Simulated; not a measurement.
# Ru3Se: one candidate structure, part 2 of 2

Aim: relax Ru3Se from this start, Cu3Au (L1_2) type (Pm-3m, No. 221), and see where it ends.

DFT PBE, scalar-relativistic, plane waves, PAW. Earlier steps stand in the parts before.

## 4. Full relaxation

Input file input.yaml:

```yaml
crystal:
  lattice:
    - [3.8672567002, 0.0, 0.0]
    - [0.0, 3.8672567002, 0.0]
    - [0.0, 0.0, 3.8672567002]
  atoms:
    - { symbol: Ru, position: [0.0, 0.5, 0.5] }
    - { symbol: Ru, position: [0.5, 0.0, 0.5] }
    - { symbol: Ru, position: [0.5, 0.5, 0.0] }
    - { symbol: Se, position: [0.0, 0.0, 0.0] }
basis:
  ecutwfc: 420
kpoints:
  mp_grid: { grid: [12, 12, 12] }
hamiltonian:
  xc: pbe
scf:
  occupations: { method: gaussian, width: 0.1 }
output:
  forces: true
  stress: true
  eigenvalues: true
relax:
  adjacent_minimum: "off"
  f_tol: 0.01
  max_steps: 80
  cell: { stress_tol: 0.05 }
```

The run is started by

```bash
$ dft run input.yaml --threads 1 --pin off --max-ram 2560MiB --backend cpu --events-out ev --progress --plain --runs-dir out
```

Log, cut to the lines that bear on the results:

```text
Warning: RAYON_NUM_THREADS=1 ignored (pool sized by the plan → 1); use --threads N
[...]
Pseudopotentials: kind: paw
Pseudopotential: Ru, paw, valence charge 16, recommended cutoff 420 eV (normal), Ru.paw
Pseudopotential: Se, paw, valence charge 16, recommended cutoff 420 eV (normal), Se.paw
Functional definition: PBE
[...]
Crystal: 4 atoms, lattice volume = 57.837 Å³
Basis set: ecut = 420 eV, 1141 PW (Γ), exchange–correlation on 54×54×54 points (8 copies of the dense FFT grid, shifted against one another)
Bands: 39, of which v1, the nominal top of the filled ones, is band 32 counted from 1 (31 counted from 0)
Symmetry: 48 space group operations
Space group: Pm-3m (ITA 221), of the structure as read, at distance tolerance 3.9e-5 Å
k-points: 84 of 1728
[...]
SCF iter   1: F=—  HF=-23103.009292 eV  |F-HF|=—  |Δ(HF+E_count)|=         —  Δρ=1.47e-2  dr2=3.87e-2  ethr=1.77e-3  ⟨swp⟩=5.1  Hψ=11394  notcnv=0
[...]
  atom   1  Ru     0.00000000    -0.00000000     0.00000000
  atom   2  Ru     0.00000000     0.00000000    -0.00000000
  atom   3  Ru     0.00000000     0.00000000     0.00000000
  atom   4  Se     0.00000000    -0.00000000     0.00000000
[...]
--- Stress (GPa, compression-positive) ---
        0.021669       0.000000       0.000000
       -0.000000       0.021669       0.000000
        0.000000       0.000000       0.021669
  P = ⅓ Tr σ = 0.0217 GPa (0.217 kbar)
--- Band table (eV; the first three rows and the last of 84) ---
[...]
--- Relaxed structure (1 steps of the walk, 1 accepted, 1 SCFs on fresh bases) ---
  F+E_penalty+E_count = -23103.00334031 eV   max|allowed force component| = 2.656e-29 eV/Å   (the final SCF, on the basis selected at the relaxed cell)
  cell:  # Å, volume = 57.8374 Å³
    - [3.8672567002, 0.0, 0.0]
    - [0.0, 3.8672567002, 0.0]
    - [0.0, 0.0, 3.8672567002]
  atoms:
    - { symbol: Ru, position: [0.0, 0.5, 0.5] }
    - { symbol: Ru, position: [0.5, 0.0, 0.5] }
    - { symbol: Ru, position: [0.5, 0.5, 0.0] }
    - { symbol: Se, position: [0.0, 0.0, 0.0] }
```

Wall time 11 s (1 thread of Intel Xeon 6975P-C (Granite Rapids), shared host); peak memory 0.48 GiB.

Step by step:

```csv
step,energy from step 1 (eV/cell),largest force component (eV/Å),pressure (GPa),volume (Å³)
1,0.0000,0.0000,0.02,57.84
2,0.0000,0.0000,0.02,57.84
```

Step 1 is the start. Step 2 repeats the geometry before it on a plane-wave basis chosen anew for that cell, so its energy need not be comparable with the rows above.

|  | before | after | change |
| --- | --- | --- | --- |
| a (Å) | 3.867 | 3.867 | 0.0 % |
| b (Å) | 3.867 | 3.867 | 0.0 % |
| c (Å) | 3.867 | 3.867 | 0.0 % |
| volume (Å³/atom) | 14.46 | 14.46 | 0.0 % |
| shortest distance (Å) | 2.735 | 2.735 | 0.0 % |
| space group (0.01 Å) | Pm-3m | Pm-3m | same |

The run keeps the 48 symmetry operations of the start, so it could not have lowered the symmetry.

## 5. Results

What follows sums up all 2 parts. Changes of volume or cell count from the first structure of part 1.

Formation energies count from the elements, computed with the same settings in runs not shown here.

| quantity | value |
| --- | --- |
| cell | a = 3.867 Å, b = 3.867 Å, c = 3.867 Å, α = 90.00°, β = 90.00°, γ = 90.00° |
| space group | Pm-3m (No. 221) |
| volume | 14.46 Å³/atom |
| gap on the mesh | none (metal) |
| formation energy from the elements | +0.540 eV/atom |

In words: The space group stayed Pm-3m, and from the first guess the volume went from 15.89 to 14.46 Å³/atom. The formation energy of +0.54 eV/atom is positive, so the elements lie lower than this structure; another structure of the compound can lie lower.
